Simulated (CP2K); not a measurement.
# InSiH5O (SMILES O[SiH2][InH2]), step by step, part 2 of 2

CP2K 2026.2. Earlier steps stand in the parts before.

### 3 The doublet cation: energy and gradient at IPEA1-xTB (run 2)

Input file run.inp:

```
&FORCE_EVAL
  METHOD Quickstep
  &DFT
    CHARGE 1
    MULTIPLICITY 2
    UKS T
    &QS
      METHOD XTB
      EPS_DEFAULT 1.0E-10
      &XTB
        GFN_TYPE TBLITE
        &TBLITE
          METHOD IPEA1
        &END
        CHECK_ATOMIC_CHARGES F
      &END
    &END
    &POISSON
      PERIODIC NONE
      POISSON_SOLVER ANALYTIC
    &END
    &SCF
      SCF_GUESS ATOMIC
      EPS_SCF 1.0E-07
      MAX_SCF 150
      ADDED_MOS 4
      &DIAGONALIZATION
        ALGORITHM STANDARD
      &END
      &MIXING
        METHOD DIRECT_P_MIXING
        ALPHA 0.4
      &END
    &END
    &PRINT
      &MOMENTS
        PERIODIC F
        REFERENCE COM
        MAX_MOMENT 1
      &END
      &MO ON
        ENERGIES T
        OCCUPATION_NUMBERS T
        NDIGITS 6
        &EACH
          QS_SCF 0
        &END
        ADD_LAST NUMERIC
      &END
      &HIRSHFELD OFF
      &END
    &END
  &END
  &SUBSYS
    &CELL
      ABC 17.4 16.8 14.5
      PERIODIC NONE
    &END
    &COORD
      O      6.472311     8.919354     6.622567
      Si     7.876796     9.471641     7.055889
      In     9.338630     7.447057     7.823171
      H      5.581438     8.791567     6.319782
      H      8.491082    10.255685     5.992633
      H      7.752774    10.511174     8.069353
      H     10.970327     7.523016     8.455781
      H      8.875182     5.756183     7.799849
    &END
    &TOPOLOGY
      &CENTER_COORDINATES
      &END
    &END
  &END
  &PRINT
    &FORCES ON
    &END
  &END
&END
&GLOBAL
  PROJECT run
  RUN_TYPE ENERGY_FORCE
  PRINT_LEVEL MEDIUM
&END
```

Launch:

```bash
$ OMP_NUM_THREADS=1 cp2k.psmp -i run.inp > run.out 2>&1
```

What it wrote, shortened:

```text
CP2K| version string:                                       CP2K version 2026.2
[...]
 GLOBAL| Method name                                                        CP2K
[...]
 GLOBAL| Run type                                                   ENERGY_FORCE
[...]
                             - Atoms:                                          8
[...]
                             - Spherical basis functions:                     33
[...]
 Number of electrons:                                                          9
[...]
  *** SCF run converged in    19 steps ***
[...]
  Fermi energy:                                                -0.55122953202533
[...]
 TB_DIPOLE| Moment [Debye]         -3.27489736       3.26169965      -1.56437866
 TB_DIPOLE| Derivative [a.u.]       0.00000000       0.00000000       0.00000000
[...]
 ENERGY| Total FORCE_EVAL ( QS ) energy [hartree]            -10.508853136979120
 FORCES| Atomic forces [hartree/bohr]
 FORCES|   Atom     x               y               z               |f|
 FORCES|      1  1.89678482E-02  6.62049294E-03  5.97416378E-03   2.09595044E-02
 FORCES|      2 -2.51821306E-02  1.77397297E-02 -1.11638509E-02   3.27638411E-02
 FORCES|      3  1.31077277E-02 -1.84509450E-02  6.83926335E-03   2.36437184E-02
 FORCES|      4 -3.67693563E-03 -4.32061227E-03 -7.64906856E-04   5.72473829E-03
 FORCES|      5  5.81963485E-03 -8.60947298E-03 -5.37213699E-03   1.16983345E-02
 FORCES|      6  4.83557275E-04 -6.87883636E-03  9.49110179E-03   1.17317190E-02
 FORCES|      7 -2.55574197E-03  8.74345026E-03 -1.81462175E-03   9.28830402E-03
 FORCES|      8 -6.96395978E-03  5.15619369E-03 -3.18901240E-03   9.23324803E-03
 FORCES| Sum     3.12250226E-17  4.25007252E-17 -1.25767452E-17
 FORCES| Total atomic force                                       5.42170471E-17
[...]
```

Wall time 1.1 s (1 thread of Intel Xeon Platinum 8488C (Sapphire Rapids), shared host); peak memory 0.19 GiB.

### 4 The doublet cation: a structure relaxation at IPEA1-xTB (run 3)

Input file job.inp:

```
&GLOBAL
  PROJECT_NAME job
  RUN_TYPE GEO_OPT
  PRINT_LEVEL LOW
&END GLOBAL

&FORCE_EVAL
  METHOD QUICKSTEP
  &DFT
    CHARGE 1
    MULTIPLICITY 2
    UNRESTRICTED_KOHN_SHAM T
    &QS
      METHOD XTB
      EPS_DEFAULT 1.0E-10
      &XTB
        GFN_TYPE TBLITE
        &TBLITE
          METHOD IPEA1
        &END TBLITE
        CHECK_ATOMIC_CHARGES F
      &END XTB
    &END QS
    &POISSON
      PERIODIC NONE
      POISSON_SOLVER ANALYTIC
    &END POISSON
    &SCF
      SCF_GUESS ATOMIC
      EPS_SCF 1.0E-07
      MAX_SCF 150
      ADDED_MOS 4
      &DIAGONALIZATION
        ALGORITHM STANDARD
      &END DIAGONALIZATION
      &MIXING
        METHOD DIRECT_P_MIXING
        ALPHA 0.4
      &END MIXING
    &END SCF
    &PRINT
      &MOMENTS
        PERIODIC F
        REFERENCE COM
        MAX_MOMENT 1
      &END MOMENTS
      &MULLIKEN OFF
      &END MULLIKEN
      &HIRSHFELD OFF
      &END HIRSHFELD
    &END PRINT
  &END DFT
  &SUBSYS
    &CELL
      ABC [angstrom] 17.4 16.8 14.5
      PERIODIC NONE
    &END CELL
    &COORD
      O      6.472311     8.919354     6.622567
      Si     7.876796     9.471641     7.055889
      In     9.338630     7.447057     7.823171
      H      5.581438     8.791567     6.319782
      H      8.491082    10.255685     5.992633
      H      7.752774    10.511174     8.069353
      H     10.970327     7.523016     8.455781
      H      8.875182     5.756183     7.799849
    &END COORD
    &TOPOLOGY
      &CENTER_COORDINATES
      &END CENTER_COORDINATES
    &END TOPOLOGY
  &END SUBSYS
&END FORCE_EVAL

&MOTION
  &GEO_OPT
    OPTIMIZER BFGS
    MAX_ITER 100
    MAX_FORCE 4.5E-04
    RMS_FORCE 3.0E-04
  &END GEO_OPT
  &PRINT
    &TRAJECTORY
      &EACH
        GEO_OPT 1
      &END EACH
    &END TRAJECTORY
    &FORCES ON
      &EACH
        GEO_OPT 1
      &END EACH
    &END FORCES
    &RESTART OFF
    &END RESTART
    &RESTART_HISTORY OFF
    &END RESTART_HISTORY
  &END PRINT
&END MOTION
```

Launch:

```bash
$ OMP_NUM_THREADS=1 cp2k.psmp -i job.inp > job.out 2>&1
```

What it wrote, shortened:

```text
CP2K| version string:                                       CP2K version 2026.2
[...]
 GLOBAL| Method name                                                        CP2K
[...]
 GLOBAL| Run type                                                        GEO_OPT
[...]
                             - Atoms:                                          8
[...]
                             - Spherical basis functions:                     33
[...]
 Number of electrons:                                                          9
[...]
  *** SCF run converged in    19 steps ***
[...]
 ENERGY| Total FORCE_EVAL ( QS ) energy [hartree]            -10.508853136979120
[...]
 OPT| Step number                                                              0
[...]
 OPT| Total energy [hartree]                                      -10.5088531370
[...]
 OPT| Step number                                                             28
[...]
 OPT| Total energy [hartree]                                      -10.5215642099
[...]
 OPT| Step number                                                             29
[...]
 OPT| Total energy [hartree]                                      -10.5215646308
[...]
 ***                    GEOMETRY OPTIMIZATION COMPLETED                      ***
[...]
  *** SCF run converged in     2 steps ***
[...]
  Fermi energy:                                                -0.52398702175621
[...]
 TB_DIPOLE| Moment [Debye]         -3.16938478       3.12857039      -1.49160750
 TB_DIPOLE| Derivative [a.u.]       0.00000000       0.00000000       0.00000000
 ENERGY| Total FORCE_EVAL ( QS ) energy [hartree]            -10.521564630804923
[...]
```

Wall time 2.4 s (1 thread of Intel Xeon Platinum 8488C (Sapphire Rapids), shared host); peak memory 0.19 GiB.

Steps, from the record of the run:

```
step  energy from the first frame kept (eV)  largest force (eV/Å)
   1                                 0.0000                0.7182
   3                                -0.1139                0.8391
   5                                -0.1372                0.1422
   7                                -0.1410                0.1485
   9                                -0.1434                0.0915
  11                                -0.1468                0.2424
  13                                -0.1514                0.0870
  15                                -0.1574                0.4016
  17                                -0.1675                0.2504
  19                                -0.1495                0.9881
  21                                -0.1796                0.0775
  23                                -0.1835                0.1252
  25                                -0.1843                0.0226
  27                                -0.1846                0.0436
  29                                -0.1847                0.0057
  30                                -0.1847                0.0057
```

After the run. Bond lengths: O1–Si2 1.542 Å, Si2–In3 2.673 Å, O1–H4 0.954 Å, Si2–H5 1.458 Å, Si2–H6 1.458 Å, In3–H7 1.740 Å, In3–H8 1.720 Å. Angles: O1–Si2–In3 124.5°, O1–Si2–H5 115.2°, O1–Si2–H6 115.2°, In3–Si2–H5 94.3°, In3–Si2–H6 93.9°, Si2–O1–H4 175.2°, Si2–In3–H7 88.8°, Si2–In3–H8 135.9°, H5–Si2–H6 110.4°, H7–In3–H8 135.2°.

### 5 Energy and gradient at IPEA1-xTB (run 4)

Input file run.inp:

```
&global
    project_name run
    run_type ENERGY_FORCE
    print_level MEDIUM
&end

&force_eval
    method QUICKSTEP
    &dft
        &qs
            method XTB
            eps_default 1.0E-10
            &xtb
                gfn_type TBLITE
                &tblite
                    method IPEA1
                &end
                check_atomic_charges F
            &end
        &end
        &poisson
            periodic NONE
            poisson_solver ANALYTIC
        &end
        &scf
            scf_guess ATOMIC
            eps_scf 1.0E-07
            max_scf 150
            added_mos 4
            &diagonalization
                algorithm STANDARD
            &end
            &mixing
                method DIRECT_P_MIXING
                alpha 0.4
            &end
            &smear ON
                method FERMI_DIRAC
                electronic_temperature [K] 300
            &end
        &end
        &print
            &moments
                periodic F
                reference COM
                max_moment 1
            &end
            &mo ON
                energies T
                occupation_numbers T
                ndigits 6
                &each
                    qs_scf 0
                &end
                add_last NUMERIC
            &end
            &hirshfeld OFF
            &end
        &end
    &end
    &subsys
        &cell
            abc 17.1 16.5 14.2
            periodic NONE
        &end
        &coord
            O      6.777614     9.464366     6.568555
            Si     8.228794     9.580656     7.078256
            In     9.732156     7.509305     7.850649
            H      5.880324     9.472264     6.244822
            H      9.196165    10.057089     6.096948
            H      8.389660    10.294744     8.339229
            H     11.017328     8.623641     8.216625
            H      9.529555     5.804499     7.950293
        &end
        &topology
            &center_coordinates
            &end
        &end
    &end
    &print
        &forces ON
        &end
    &end
&end
```

Launch:

```bash
$ OMP_NUM_THREADS=1 cp2k.psmp -i run.inp -o run.out
```

What it wrote, shortened:

```text
CP2K| version string:                                       CP2K version 2026.2
[...]
 GLOBAL| Method name                                                        CP2K
[...]
 GLOBAL| Run type                                                   ENERGY_FORCE
[...]
                             - Atoms:                                          8
[...]
                             - Spherical basis functions:                     33
[...]
 Number of electrons:                                                         18
[...]
  *** SCF run converged in    14 steps ***
[...]
  Fermi energy:                                                -0.31164501238176
[...]
 TB_DIPOLE| Moment [Debye]         -2.27454306       0.82367819      -0.91593801
 TB_DIPOLE| Derivative [a.u.]       0.00000000       0.00000000       0.00000000
[...]
 ENERGY| Total FORCE_EVAL ( QS ) energy [hartree]            -10.968032904203044
 FORCES| Atomic forces [hartree/bohr]
 FORCES|   Atom     x               y               z               |f|
 FORCES|      1 -1.89138527E-02  1.42207224E-03 -6.95713063E-03   2.02029152E-02
 FORCES|      2  1.88988484E-02 -3.47672806E-02  1.04354798E-02   4.09246810E-02
 FORCES|      3 -2.34637357E-02  1.67346488E-02 -1.04139097E-02   3.06438392E-02
 FORCES|      4  4.16404558E-03  3.09226016E-03  1.14096873E-03   5.31066457E-03
 FORCES|      5 -1.05214950E-03  1.24333938E-02  4.49345035E-03   1.32622545E-02
 FORCES|      6  2.81744692E-03  1.13682601E-02 -6.22521251E-03   1.32638085E-02
 FORCES|      7  9.91442035E-03 -1.86283239E-03  3.81788551E-03   1.07862007E-02
 FORCES|      8  7.63497664E-03 -8.42052211E-03  3.70846843E-03   1.19562034E-02
 FORCES| Sum    -8.84708973E-17  1.38777878E-17  7.28583860E-17
 FORCES| Total atomic force                                       1.15447118E-16
[...]
```

It took 1.1 s on 1 thread of Intel Xeon Platinum 8488C (Sapphire Rapids), shared host; peak memory 0.19 GiB.

### 6 Results

What follows sums up all 2 parts.

| quantity | value |
| --- | --- |
| run 1, IPEA1-xTB: total energy at the end | -10.98531 Eh |
| run 1, IPEA1-xTB: dipole moment (from atomic charges alone) | 2.96 D |
| doublet cation, run 2: total energy | -10.50885 Eh |
| doublet cation, run 2: HOMO energy (highest over α and β) | -15.13 eV |
| doublet cation, run 2: LUMO energy (lowest over α and β) | -14.87 eV |
| doublet cation, run 2: largest force on an atom | 1.685 eV/Å |
| doublet cation, run 3: total energy at the end | -10.52156 Eh |
| run 4, IPEA1-xTB: total energy | -10.96803 Eh |
| run 4, IPEA1-xTB: dipole moment (from atomic charges alone) | 2.59 D |
| run 4, IPEA1-xTB: HOMO energy | -10.21 eV |
| run 4, IPEA1-xTB: LUMO energy | -7.58 eV |
| run 4, IPEA1-xTB: HOMO–LUMO gap | 2.63 eV |
| run 4, IPEA1-xTB: largest force on an atom | 2.104 eV/Å |
| adiabatic ionisation energy (to the doublet cation, no zero-point term) | 12.619 eV |

xTB total energies overstate such differences by several eV unless an empirical shift is taken off; none is applied here. The largest force (run 4, IPEA1-xTB) is 2.10 eV/Å: the shape isn't a stationary point for this species at this level. The adiabatic ionisation energy (to the doublet cation, no zero-point term) is 12.62 eV (1218 kJ/mol). The dipole (run 1, IPEA1-xTB) comes from point charges on the atoms alone, without atomic dipoles, so it is partial. The optimisation (run 1, IPEA1-xTB) took 41 steps and changed the energy by -0.386 eV. The optimisation (doublet cation, run 3) took 29 steps and changed the energy by -0.346 eV.
